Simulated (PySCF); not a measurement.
# C₄H₁₀N₂OSi: a tour of settings, part 2 of 2

PySCF 2.14.0. Atoms count from 0. Earlier steps stand in the parts before.

### Step 4. TDDFT and polarisability: wB97X/def2-SVPD

Job settings and geometry (Å):

```
{"job": {"kind": "uv", "xc": "wB97X", "basis": "def2-SVPD", "nstates": 3, "ntriplets": 5, "tda": true}, "charge": 0, "multiplicity": 1}
C      3.652506    -0.035726     0.057834
C      2.488424     0.575509    -0.100613
C      1.209627    -0.169210    -0.012425
O      1.146812    -1.370131     0.193423
N      0.079881     0.548724    -0.173459
Si    -1.442369    -0.323891    -0.059310
C     -2.813531     0.937989    -0.389757
N     -1.435285    -1.442951    -1.365339
H      4.594628     0.482259    -0.000948
H      3.675988    -1.094649     0.257438
H      2.422336     1.636484    -0.300619
H      0.156246     1.536395    -0.349529
H     -1.521510    -0.834363     1.313676
H     -2.786241     1.758323     0.319098
H     -2.752362     1.354853    -1.389182
H     -3.781037     0.459859    -0.292648
H     -2.272597    -1.962778    -1.573510
H     -0.630272    -2.050379    -1.410547
```

With the program's defaults for keys left out, this is: TDA wB97X/def2-SVPD, vertical, gas phase, core orbitals frozen in the response.

What it wrote:

```text
coarse grid: 15384 points
cycle   1  E = -632.0468177587  dE =  1.286e+00  |g| = 9.031e-01  |ddm| = 6.432e+00
cycle   2  E = -631.9542934872  dE =  9.252e-02  |g| = 1.216e+00  |ddm| = 3.362e+00
cycle   3  E = -632.2234415222  dE = -2.691e-01  |g| = 1.196e-01  |ddm| = 2.025e+00
cycle   4  E = -632.2261600823  dE = -2.719e-03  |g| = 5.559e-02  |ddm| = 2.243e-01
cycle   5  E = -632.2268583397  dE = -6.983e-04  |g| = 9.142e-03  |ddm| = 1.594e-01
cycle   6  E = -632.2268879264  dE = -2.959e-05  |g| = 3.391e-03  |ddm| = 4.854e-02
cycle   7  E = -632.2268926435  dE = -4.717e-06  |g| = 1.025e-03  |ddm| = 2.153e-02
final grid: 143672 points
cycle   8  E = -632.3192845900  dE = -6.730e-05  |g| = 6.613e-03  |ddm| = 1.246e-01
cycle   9  E = -632.3192867581  dE = -2.168e-06  |g| = 6.150e-03  |ddm| = 2.621e-02
cycle  10  E = -632.3192939479  dE = -7.190e-06  |g| = 7.154e-04  |ddm| = 1.032e-02
cycle  11  E = -632.3192940651  dE = -1.172e-07  |g| = 4.797e-04  |ddm| = 3.151e-03
cycle  12  E = -632.3192941275  dE = -6.239e-08  |g| = 1.290e-04  |ddm| = 9.889e-04
cycle  13  E = -632.3192941345  dE = -6.989e-09  |g| = 3.779e-05  |ddm| = 5.393e-04
cycle  14  E = -632.3192941355  dE = -1.048e-09  |g| = 1.384e-05  |ddm| = 1.903e-04
cycle  15  E = -632.3192941356  dE = -8.572e-11  |g| = 4.150e-06  |ddm| = 4.803e-05
converged SCF energy = -632.3192941356

Static polarisability (au): isotropic 92.399, principal 71.833 85.020 120.344

Singlet excitations
state   eV       nm        f      main configurations
  1   5.0383    246.1   0.00018   H-1->L 0.83
  2   6.5937    188.0   0.06106   H-2->L 0.81
  3   6.9055    179.5   0.07887   H->L 0.49, H->L+1 0.12, H->L+2 0.09

Triplet excitations (Tamm-Dancoff, eV): 4.0577 4.6794 5.0674 6.7260 7.3228
```

Wall time 63 s (1 thread of Arm Neoverse V1, shared host); peak memory 1.2 GiB.

The orbitals next to the gap, with their largest atomic shares:

| orbital | eV | atoms |
| --- | --- | --- |
| HOMO−3 | -10.59 | C1 36 %, C0 35 %, O3 8 % |
| HOMO−2 | -10.32 | N4 42 %, O3 34 %, C2 10 % |
| HOMO−1 | -10.14 | O3 61 %, C2 9 %, N4 8 % |
| HOMO | -9.82 | N7 61 %, Si5 12 %, H12 6 % |
| LUMO | 0.92 | C0 29 %, C1 22 %, C2 16 % |
| LUMO+1 | 2.29 | Si5 28 %, C6 12 %, H11 10 % |
| LUMO+2 | 2.79 | C1 15 %, H10 12 %, Si5 10 % |

With each of the 3 states as a Gaussian band of 0.4 eV half-width at 1/e, the curve within the window shown has maxima at 183 nm (ε 4,900) L/(mol cm). Beyond the last state computed it falls off for lack of states. The curve at chosen wavelengths:

nm, ε (L/mol/cm) and a bar:
```
      172       2058 #############
      176       3548 ######################
      181       4780 ##############################
      185       4754 ##############################
      189       3951 #########################
      193       2795 ##################
      198       1466 #########
      202        745 #####
      206        331 ##
      211        101 #
      215         35 
      219         11 
      223          4 
      228          3 
      232          4 
      236          6 
      240          7 
      245          7 
      249          7 
      253          6 
      258          5 
      262          4 
      266          3 
      270          2 
      275          1 
      279          1
```

Leading natural transition orbitals of singlet state 3: the hole lies on N7 57 %; H12 15 %; H16, H17 about 8 % each; the particle on C2 17 %; H16 14 %; C0 10 %.

Leading natural transition orbitals of singlet state 1: the hole lies on O3 73 %; C1 8 %; the particle on C2 31 %; C0 18 %; O3 16 %.

Ground-state properties from the same run:

```
           property  computed
  dipole moment (D)      2.51
polarisability (Å³)     13.69
 HOMO–LUMO gap (eV)     10.74
      −ε(HOMO) (eV)      9.82
```

Orbitals, density, ELF and potential are computed afterwards from the orbital file.

Frontier orbitals at wB97X/def2-SVPD, with the share of their density that lies nearest to each atom:

```csv
orbital,energy (eV),lies on
HOMO,-9.82,"N7 60 %; H12 11 %; H16, H17 about 8 % each"
LUMO,0.92,"C0 24 %; C1, C2 about 17 % each; O3 9 %"
```

ELF in a plane through or near 8 of the atoms.

Ten even steps from ' ' (0.00) to '@' (1.00):
```
                                                        
                                                        
                                                        
                                                        
                  ..              ::%%%%++              
                ::++::    --::    ++@@@@%%..            
        ....  ..==##==  --##**    ==@@@@##..            
      ::##**::::++##--  --%%##::..==##******==..        
      ##@@@@####%%--##==##==++##--%%##..@@@@@@++        
      **@@@@++++%%==@@--%%==##**..--@@##@@@@@@**        
      ..--++**++++::++::----++..**==**==**@@%%..        
        ..++@@@@++  ++%%**..    --..::  ..--..          
        ..%%@@@@--::%%**%%==  ==%%##::                  
          ##@@%%  --%%%%%%==  --####--..                
            ..    ..++++==    ======++::                
                    ......    --::::--..                
                                                        
                                                        
                                                        
                                                        
```
The map spans 14.4 Å across and 9.6 Å up, centred on the molecule. Atoms in the plane (x, y in Å): C0 (-3.7, 0.0), C2 (-1.2, -0.1), N4 (-0.1, 0.6), Si5 (1.4, -0.3), C6 (2.8, 0.9), H9 (-3.7, -1.0), H13 (2.7, 1.9), H15 (3.8, 0.5).

On the surface of density 0.002 e/bohr³ the electrostatic potential runs from -1.82 V near O3 to 1.96 V near H11.

### Step 5. Shielding tensors: KT2/pcSseg-1

Job settings and geometry (Å):

```
{"job": {"kind": "nmr", "xc": "KT2", "basis": "pcSseg-1", "pop": true, "scf": {"max_cycle": 65}}, "charge": 0, "multiplicity": 1}
C      2.922005    -0.028581     0.046267
C      1.990739     0.460407    -0.080490
C      0.967702    -0.135368    -0.009940
O      0.917450    -1.096105     0.154738
N      0.063905     0.438979    -0.138767
Si    -1.153895    -0.259113    -0.047448
C     -2.250825     0.750391    -0.311806
N     -1.148228    -1.154361    -1.092271
H      3.675702     0.385807    -0.000758
H      2.940790    -0.875719     0.205950
H      1.937869     1.309187    -0.240495
H      0.124997     1.229116    -0.279623
H     -1.217208    -0.667490     1.050941
H     -2.228993     1.406658     0.255278
H     -2.201890     1.083882    -1.111346
H     -3.024830     0.367887    -0.234118
H     -1.818078    -1.570222    -1.258808
H     -0.504218    -1.640303    -1.128438
```

With the program's defaults for keys left out, this is: GIAO KT2/pcSseg-1 NMR shielding, non-relativistic, gas phase.

What it wrote:

```text
final grid: 143672 points
cycle   1  E = -638.8257493308  dE =  6.431e+00  |g| = 1.707e+00  |ddm| = 5.181e+00
cycle   2  E = -638.1234661521  dE =  7.023e-01  |g| = 2.445e+00  |ddm| = 9.899e+00
cycle   3  E = -639.3616958913  dE = -1.238e+00  |g| = 4.883e-01  |ddm| = 9.274e+00
cycle   4  E = -639.4060223401  dE = -4.433e-02  |g| = 1.620e-01  |ddm| = 1.039e+00
cycle   5  E = -639.4106074269  dE = -4.585e-03  |g| = 5.452e-02  |ddm| = 2.429e-01
cycle   6  E = -639.4111633649  dE = -5.559e-04  |g| = 1.489e-02  |ddm| = 7.826e-02
cycle   7  E = -639.4112043761  dE = -4.101e-05  |g| = 5.001e-03  |ddm| = 2.131e-02
cycle   8  E = -639.4112097432  dE = -5.367e-06  |g| = 1.298e-03  |ddm| = 8.612e-03
cycle   9  E = -639.4112101030  dE = -3.599e-07  |g| = 2.725e-04  |ddm| = 2.054e-03
cycle  10  E = -639.4112101168  dE = -1.373e-08  |g| = 6.615e-05  |ddm| = 3.847e-04
cycle  11  E = -639.4112101176  dE = -8.383e-10  |g| = 2.084e-05  |ddm| = 1.190e-04
converged SCF energy = -639.4112101176

GIAO shielding tensors (ppm)
atom      isotropic    diamagn.    paramagn.     s11        s22        s33       span
  0 C       97.712     245.917    -148.206    -14.459     90.055    217.540    231.999
  1 C       91.126     250.637    -159.511     -7.541    106.448    174.470    182.011
  2 C       72.147     239.219    -167.073     12.116     41.814    162.509    150.393
  3 O       98.223     412.932    -314.709   -122.230     23.223    393.677    515.907
  4 N      172.182     316.480    -144.299     92.198    184.731    239.616    147.418
  5 Si     385.779     897.165    -511.386    344.933    375.588    436.817     91.884
  6 C      229.971     251.127     -21.156    219.778    231.045    239.091     19.313
  7 N      276.229     308.051     -31.822    250.762    274.091    303.834     53.072
  8 H       32.858      37.112      -4.253     29.166     33.514     35.895      6.730
  9 H       31.187      43.915     -12.728     26.446     32.489     34.626      8.180
 10 H       32.044      44.712     -12.668     27.594     30.906     37.631     10.036
 11 H       35.457      46.464     -11.007     29.429     36.193     40.748     11.319
 12 H       30.970      37.860      -6.891     26.947     27.948     38.014     11.068
 13 H       41.787      41.580       0.208     35.870     37.935     51.557     15.687
 14 H       41.242      41.906      -0.663     36.441     38.094     49.192     12.751
 15 H       41.269      41.723      -0.454     35.527     37.911     50.370     14.842
 16 H       40.887      42.786      -1.900     33.203     35.091     54.366     21.163
 17 H       38.706      42.339      -3.633     27.008     37.067     52.044     25.036
```

It took 49 s on 1 thread of Arm Neoverse V1, shared host; peak memory 0.96 GiB.

A normal end doesn't make this result sound: all coordinates were scaled by 0.8.

### Step 6. Nuclear shieldings: PBE0/6-31++G**

Job settings and geometry (Å):

```
{"job": {"kind": "nmr", "xc": "PBE0", "basis": "6-31++G**", "pop": false, "scf": {"conv": 1e-11}}, "charge": 0, "multiplicity": 1}
C      3.652506    -0.035726     0.057834
C      2.488424     0.575509    -0.100613
C      1.209627    -0.169210    -0.012425
O      1.146812    -1.370131     0.193423
N      0.079881     0.548724    -0.173459
Si    -1.442369    -0.323891    -0.059310
C     -2.813531     0.937989    -0.389757
N     -1.435285    -1.442951    -1.365339
H      4.594628     0.482259    -0.000948
H      3.675988    -1.094649     0.257438
H      2.422336     1.636484    -0.300619
H      0.156246     1.536395    -0.349529
H     -1.521510    -0.834363     1.313676
H     -2.786241     1.758323     0.319098
H     -2.752362     1.354853    -1.389182
H     -3.781037     0.459859    -0.292648
H     -2.272597    -1.962778    -1.573510
H     -0.630272    -2.050379    -1.410547
```

Level: GIAO PBE0/6-31++G** NMR shielding, non-relativistic, gas phase.

What it wrote:

```text
final grid: 143672 points
cycle   1  E = -632.0339369963  dE =  1.092e+00  |g| = 9.111e-01  |ddm| = 5.178e+00
cycle   2  E = -631.5648992289  dE =  4.690e-01  |g| = 1.754e+00  |ddm| = 6.213e+00
cycle   3  E = -632.1932105467  dE = -6.283e-01  |g| = 3.038e-01  |ddm| = 5.492e+00
cycle   4  E = -632.2127770716  dE = -1.957e-02  |g| = 7.637e-02  |ddm| = 5.612e-01
cycle   5  E = -632.2138617137  dE = -1.085e-03  |g| = 2.850e-02  |ddm| = 1.518e-01
cycle   6  E = -632.2140644555  dE = -2.027e-04  |g| = 4.361e-03  |ddm| = 5.933e-02
cycle   7  E = -632.2140684211  dE = -3.966e-06  |g| = 1.828e-03  |ddm| = 1.277e-02
cycle   8  E = -632.2140692152  dE = -7.941e-07  |g| = 5.140e-04  |ddm| = 5.650e-03
cycle   9  E = -632.2140692729  dE = -5.766e-08  |g| = 2.125e-04  |ddm| = 1.229e-03
cycle  10  E = -632.2140692840  dE = -1.115e-08  |g| = 4.093e-05  |ddm| = 4.429e-04
cycle  11  E = -632.2140692843  dE = -3.292e-10  |g| = 2.397e-05  |ddm| = 1.520e-04
cycle  12  E = -632.2140692845  dE = -1.251e-10  |g| = 5.340e-06  |ddm| = 3.706e-05
cycle  13  E = -632.2140692845  dE = -4.547e-12  |g| = 1.852e-06  |ddm| = 2.031e-05
converged SCF energy = -632.2140692845

GIAO shielding tensors (ppm)
atom      isotropic    diamagn.    paramagn.     s11        s22        s33       span
  0 C       70.591     261.402    -190.812    -39.697     64.500    186.969    226.667
  1 C       70.618     261.787    -191.169    -31.016     89.156    153.715    184.731
  2 C       36.836     252.161    -215.325    -34.421     31.724    113.205    147.626
  3 O       -2.349     399.799    -402.148   -245.372   -125.291    363.616    608.989
  4 N      148.150     349.449    -201.300     63.958    169.702    210.789    146.831
  5 Si     422.839     868.113    -445.274    396.750    416.134    455.634     58.884
  6 C      200.771     256.044     -55.273    192.968    201.234    208.111     15.143
  7 N      254.064     334.275     -80.211    232.518    259.076    270.599     38.082
  8 H       25.744      28.245      -2.500     23.052     25.564     28.616      5.564
  9 H       24.773      34.694      -9.921     21.493     24.029     28.796      7.303
 10 H       25.503      29.674      -4.171     22.668     23.944     29.897      7.229
 11 H       26.924      35.404      -8.479     21.755     28.714     30.304      8.550
 12 H       26.144      27.524      -1.380     23.301     23.986     31.146      7.846
 13 H       32.055      31.777       0.278     27.504     29.306     39.355     11.851
 14 H       31.708      31.461       0.247     27.661     29.361     38.102     10.441
 15 H       31.812      29.797       2.015     27.329     29.237     38.871     11.542
 16 H       31.469      30.813       0.655     24.785     27.135     42.486     17.701
 17 H       30.004      35.164      -5.160     21.247     28.171     40.593     19.345
```

Run time: 36 s. Hardware: 1 thread of Arm Neoverse V1, shared host; peak memory 1.1 GiB.

Shifts follow as δ = σ(reference) − σ, with reference shieldings (ppm) from runs at the same level and on the same kind of geometry: 1H TMS 31.85, 13C TMS 198.5, 29Si TMS 407.9, 15N NH3 272.8, 17O H2O 338.1. The references are single molecules in the gas phase, so shifts against H2O, NH3, PH3, H3PO4 or CFCl3 are not on the usual liquid scales and can be off by tens of ppm. Atoms listed in one row are averaged.

```csv
atoms,environment,σ (ppm),δ (ppm)
C2,amide carbonyl carbon,36.8,161.6
C0,β carbon of a C=C–C=O unit,70.6,127.9
C1,α carbon of a C=C–C=O unit,70.6,127.8
C6,methyl carbon bonded to Si,200.8,-2.3
H9,hydrogen on a β carbon of a C=C–C=O unit,24.77,7.08
H10,hydrogen on an α carbon of a C=C–C=O unit,25.50,6.35
H8,hydrogen on a β carbon of a C=C–C=O unit,25.74,6.11
H12,"hydrogen on a silicon bonded to C, 2 N",26.14,5.71
H11,hydrogen on an amide-type nitrogen,26.92,4.93
"H16, H17",hydrogen on a nitrogen bonded to Si,30.74,1.12
"H13, H14, H15",hydrogen on a methyl carbon bonded to Si,31.86,-0.01
O3,amide-type carbonyl oxygen,-2.3,340.4
N4,amide-type nitrogen,148.1,124.7
N7,"nitrogen bonded to Si, 2 H",254.1,18.8
Si5,"silicon bonded to C, 2 N, H",422.8,-15.0
```

### Step 7. Side by side: spin-spin couplings

Couplings (Hz), each a mean over the pairs like the one named, with basis size and wall time:

| run | Si5–H12 | C0–H9 | C0–H8 | C1–H10 | C6–H13 | C0–C1 | N4–H11 | functions | time |
| --- | --- | --- | --- | --- | --- | --- | --- | --- | --- |
| PBE0/3-21G | -135.1 | 119.2 | 116.7 | 112.7 | 93.5 | 62.0 | -58.1 | 96 | 23 s |
| mPW1PW91/6-31G* in tetrahydrofuran | -198.4 | 166.9 | 168.1 | 161.6 | 133.5 | 87.6 | -80.5 | 136 | 38 s |

### Step 8. Outcome

The summary covers parts 1 to 2.

```
                                                               quantity                                            value
                             largest coupling of the table (PBE0/3-21G)                      1J(Si,H) Si5–H12, -135.1 Hz
                                       lowest singlet (wB97X/def2-SVPD)                      5.04 eV (246 nm), f = 0.000
                               brightest single state of those computed                      state 3, 6.91 eV, f = 0.079
                                                         lowest triplet                                          4.06 eV
                                  surface potential, least and greatest                               -1.82 V and 1.96 V
                                13C shifts against TMS (PBE0/6-31++G**)                    161.6, 127.9, 127.8, -2.3 ppm
1H shifts against TMS (PBE0/6-31++G**, means over atoms taken as alike)    7.08, 6.35, 6.11, 5.71, 4.93, 1.12, -0.01 ppm
                                17O shifts against H2O (PBE0/6-31++G**)                                        340.4 ppm
                                15N shifts against NH3 (PBE0/6-31++G**)                                  124.7, 18.8 ppm
                               29Si shifts against TMS (PBE0/6-31++G**)                                        -15.0 ppm
                              range of J(Si5,H12), mean over like pairs                              -198.4 to -135.1 Hz
                                          property runs in this session  5, of which 0 failed and 1 gave unsound results
```

In the run at PBE0/3-21G, the largest coupling of the table is Si5–H12, -135.1 Hz, of which the Fermi-contact term gives -135.8 Hz. Couplings across rotatable bonds belong to this one conformer; where others are populated, the observed values are averages. The lowest singlet, at 5.04 eV, is HOMO−1→LUMO 0.83 and is dark; of the 3 states computed, the strongest absorption comes from state 3 at 6.91 eV (the last computed, so partners may be missing). The lowest triplet lies 0.98 eV below the lowest singlet. At PBE0/6-31++G**: Shielding is most anisotropic at O3 (span 609 ppm, paramagnetic term -402 ppm). The coupling Si5–H12, as a mean over pairs of its kind, runs from -198.4 Hz (mPW1PW91/6-31G* in tetrahydrofuran) to -135.1 Hz (PBE0/3-21G). Couplings from bases without tight functions are rough.
